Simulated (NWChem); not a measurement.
# ethylene glycol (C2H6O2); SMILES OCCO

```xyz
10

O     -0.5854    -1.2983    -0.1735
C      0.6018    -0.6786     0.2661
C      0.5721     0.7317    -0.2799
O     -0.5727     1.4075     0.1481
H     -0.7204    -2.1096     0.3237
H      0.6459    -0.6349     1.3716
H      1.5061    -1.2094    -0.0924
H      1.4554     1.2877     0.0732
H      0.6346     0.6835    -1.3872
H     -1.3008     0.7902    -0.0032
```
Atoms are numbered in this order, from 1.

Computed with NWChem. Medium grid unless said otherwise, to which SCAN and Minnesota functionals are sensitive. Coordinates come from a PBE0/def2-SVP optimisation. Hybrids' shares of exact exchange are those that their runs print; pure functionals count as 0. The functionals differ in more than this share.

| row | share of exact exchange | orbital gap (eV) |
|---|---|---|
| LDA (Slater exchange, VWN5)/def2-TZVPD | 0.00 | 5.54 |
| PBE/def2-TZVPD | 0.00 | 5.46 |
| B3LYP/def2-TZVPD | 0.20 | 7.24 |
| PBE0/def2-TZVPD | 0.25 | 7.78 |
| M06-2X/def2-TZVPD | 0.54 | 9.55 |
| Hartree-Fock/def2-TZVPD | 1.00 | withheld |

**Question.** Fit a straight line of the last column on the one before it, predict the withheld value, and compare with the run.

**Answer.** 
1. Means of the 5 shown rows: x = 0.198, y = 7.114. Slope Σ(x − x̄)(y − ȳ)/Σ(x − x̄)² = 1.507/0.1981 = 7.609; intercept 5.607.
2. The shown rows scatter about the line by 0.167 (root mean square); the largest residual is +0.27, at PBE0/def2-TZVPD.
3. At x = 1.00 (Hartree-Fock/def2-TZVPD; beyond the shown range) the line gives 13.22.
4. The run gives 13.52, +0.30 from the line, 1.8 times the scatter.
